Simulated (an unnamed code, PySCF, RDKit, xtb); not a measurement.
**CH9NOSi2: which of the isomers drawn lies lowest?**

Which of a sample of isomers of CH9NOSi2 is the most stable in the gas at 298.15 K, and what are its properties? The sample is small against all isomers, and the most stable one of this formula need not be in it.

Plan: many cheap relaxations first (GFN2-xTB), then density-functional screening, relaxation at B3LYP-D3(BJ)/def2-SVP, vibrations (at GFN2-xTB) and a final energy. The numbers are computed, not measured.

**1. Drawing up candidates**

Isomers were taken from a list of plausible structures; this is a sample, not all of them. That gives 4 candidates.

| label | SMILES | spin |
| --- | --- | --- |
| c356 | C[SiH2]N(O)[SiH3] | singlet |
| c479 | C[Si@@H](O)N[SiH3] | singlet |
| c559 | C[SiH2]N[SiH2]O | singlet |
| c630 | CN([SiH3])[SiH2]O | singlet |

Candidates are built by distance geometry, with a force field where one applies, in up to four conformers (letters a to d).

**2. Cheap relaxation of all starts**

All 14 starts are relaxed the same way. One of them, c479c (taken from a list of positional isomers, embedded by distance geometry and MMFF94), in full:

The input, start.xyz:

```xyz
14
c479c
C     -0.994719    -1.311139    -0.625427
N      0.113841     1.391953    -1.325646
O     -0.983270    -0.045665    -3.269987
Si    -0.195443    -0.205244    -1.818682
Si    -1.243403     2.219213    -0.720334
H     -0.986053    -2.309216    -0.959152
H     -1.988792    -1.048260    -0.405947
H     -0.465057    -1.294974     0.355479
H      1.122460    -0.699586    -2.122579
H     -0.667324     0.650170    -3.837820
H      0.825058     1.411710    -0.689074
H     -1.715411     1.478198     0.516097
H     -0.812796     3.559098    -0.370633
H     -2.293865     2.277173    -1.767076
```

The run is started by

```console
$ xtb start.xyz --gfn 2 --opt
```

What it wrote, shortened:

```text
* xtb version 6.7.1
[...]
          :  # basis functions                  41          :
[...]
          :  # electrons                        32          :
[...]
          :  Hamiltonian                  GFN2-xTB          :
[...]
          :  net charge                          0          :
          :  unpaired electrons                  0          :
[...]
   *** convergence criteria satisfied after 13 iterations ***
[...]
   *** GEOMETRY OPTIMIZATION CONVERGED AFTER 22 ITERATIONS ***
[...]
   *** convergence criteria satisfied after 3 iterations ***
[...]
         ::                     SUMMARY                     ::
         :::::::::::::::::::::::::::::::::::::::::::::::::::::
         :: total energy             -17.268314185212 Eh    ::
         :: gradient norm              0.000695403813 Eh/a0 ::
         :: HOMO-LUMO gap              5.357607141309 eV    ::
         ::.................................................::
         :: SCC energy               -17.449406273333 Eh    ::
         :: -> isotropic ES            0.063984585115 Eh    ::
         :: -> anisotropic ES          0.006474713115 Eh    ::
         :: -> anisotropic XC          0.004252859961 Eh    ::
         :: -> dispersion             -0.009373224502 Eh    ::
         :: repulsion energy           0.181092088121 Eh    ::
         :: add. restraining           0.000000000000 Eh    ::
         :: total charge              -0.000000000000 e     ::
         :::::::::::::::::::::::::::::::::::::::::::::::::::::
[...]
        16        2.0000           -0.3710013             -10.0955 (HOMO)
        17                         -0.1741128              -4.7379 (LUMO)
[...]
          | TOTAL ENERGY              -17.268314185212 Eh   |
          | GRADIENT NORM               0.000695403813 Eh/α |
          | HOMO-LUMO GAP               5.357607141309 eV   |
           -------------------------------------------------
[...]
```

**3. What the search left**

14 of the 14 relaxations converged; 2 ended on a minimum already found. 12 distinct structures remain:

| label | start | SMILES after | spin | energy (kcal/mol) |
| --- | --- | --- | --- | --- |
| c630a | drawn | CN([SiH3])[SiH2]O | singlet | 0.0 |
| c630b | drawn | CN([SiH3])[SiH2]O | singlet | 1.3 |
| c559d | drawn | C[SiH2]N[SiH2]O | singlet | 1.8 |
| c559a | drawn | C[SiH2]N[SiH2]O | singlet | 2.2 |
| c559b | drawn | C[SiH2]N[SiH2]O | singlet | 2.3 |
| c559c | drawn | C[SiH2]N[SiH2]O | singlet | 2.6 |
| c479c | drawn | C[Si@@H](O)N[SiH3] | singlet | 3.5 |
| c479a | drawn | C[Si@@H](O)N[SiH3] | singlet | 3.5 |
| c479b | drawn | C[Si@@H](O)N[SiH3] | singlet | 3.9 |
| c356c | drawn | C[SiH2]N(O)[SiH3] | singlet | 67.7 |
| c356d | drawn | C[SiH2]N(O)[SiH3] | singlet | 68.5 |
| c356a | drawn | C[SiH2]N(O)[SiH3] | singlet | 68.7 |

**4. Single points on the low minima**

A choice of the minima (the low ones first, few conformers of a pattern, up to a cap) and the lowest that fell apart get a single point at r2SCAN-D4/def2-SVP on the tight-binding geometry, and one at HF/STO-3G for comparison. The lowest singlets are also tried as triplets at the same geometry (label ending in t). Within 40 kcal/mol but not screened, among others: c559b, c559c, c479b. The first, c630a:

The input, input.yaml:

```yaml
crystal:
  periodic: [false, false, false]
  atoms:
    - {symbol: C, position_ang: [0.028723, 0.702829, -2.576870]}
    - {symbol: N, position_ang: [-0.742279, 0.224877, -1.444137]}
    - {symbol: O, position_ang: [1.481975, -0.977008, -0.343151]}
    - {symbol: Si, position_ang: [-2.451737, 0.491325, -1.541983]}
    - {symbol: Si, position_ang: [0.148947, -0.117291, 0.009153]}
    - {symbol: H, position_ang: [-0.436993, 0.385233, -3.511152]}
    - {symbol: H, position_ang: [1.041448, 0.304777, -2.539576]}
    - {symbol: H, position_ang: [0.094589, 1.794854, -2.586684]}
    - {symbol: H, position_ang: [-2.780261, 1.923049, -1.481455]}
    - {symbol: H, position_ang: [-2.880795, -0.043643, -2.839925]}
    - {symbol: H, position_ang: [-3.056293, -0.227211, -0.427312]}
    - {symbol: H, position_ang: [0.754910, 1.060781, 0.618877]}
    - {symbol: H, position_ang: [-0.771543, -0.856864, 0.863226]}
    - {symbol: H, position_ang: [1.421049, -1.818110, -0.788923]}
basis:
  gaussian:
    orbitals: def2-SVP
hamiltonian:
  xc: {name: r2SCAN}
  dispersion: d4
scf:
  lower_state_search: off
output: {orbitals: {seedname: orbitals}}
```

The run is started by

```console
$ dft run input.yaml --threads 2 --pin off --max-ram 5220MiB --events-out events.jsonl --progress --plain --runs-dir runs
```

What it wrote, shortened:

```text
Warning: RAYON_NUM_THREADS=2 ignored (pool sized by the plan → 2); use --threads N
Functional definition: r2SCAN
  name "r2SCAN"
[...]
1387 factors; their error is unknown
[...]
mean field -20465.17635464 eV, -752.0813592381 hartree, gradient 7.1e-6 eV, S^2 0.000000; 0 other end points of the search recorded, 0 dependent functions left out
reference -20465.17636645 eV, -752.0813596723 hartree; 29, 29 occupied and 94, 94 virtual orbitals, 1387 factors
Total energy: -20465.26082467 eV, -752.0844634544 hartree
Checks for a lower state left out: stability, starts, cluster_reference, orbital_swaps, neighbouring_geometries, increment
```

Wall time 1.2 s (2 threads of Intel Xeon 6975P-C (Granite Rapids), shared host); peak memory 0.17 GiB.

Relative energies in kcal/mol, each column from its lowest structure that stays in one piece:

| label | SMILES | spin | GFN2-xTB | HF/STO-3G | r2SCAN-D4/def2-SVP |
| --- | --- | --- | --- | --- | --- |
| c479c | C[Si@@H](O)N[SiH3] | singlet | 3.5 | 0.0 | 0.0 |
| c479a | C[Si@@H](O)N[SiH3] | singlet | 3.5 | 0.0 | 0.4 |
| c559d | C[SiH2]N[SiH2]O | singlet | 1.8 | 2.1 | 1.1 |
| c559a | C[SiH2]N[SiH2]O | singlet | 2.2 | 1.6 | 2.8 |
| c630a | CN([SiH3])[SiH2]O | singlet | 0.0 | 16.0 | 19.9 |
| c630b | CN([SiH3])[SiH2]O | singlet | 1.3 | 16.0 | 20.5 |
| c479ct | C[Si@@H](O)N[SiH3] | triplet | – | – | 139.7 |
| c559dt | C[SiH2]N[SiH2]O | triplet | – | – | 147.6 |

Measured from c479c, GFN2-xTB misplaces c630a by 23 kcal/mol against r2SCAN-D4/def2-SVP, so minima dropped on its energies alone could hide the lowest isomer.

(Continued in part 2 of 3.)
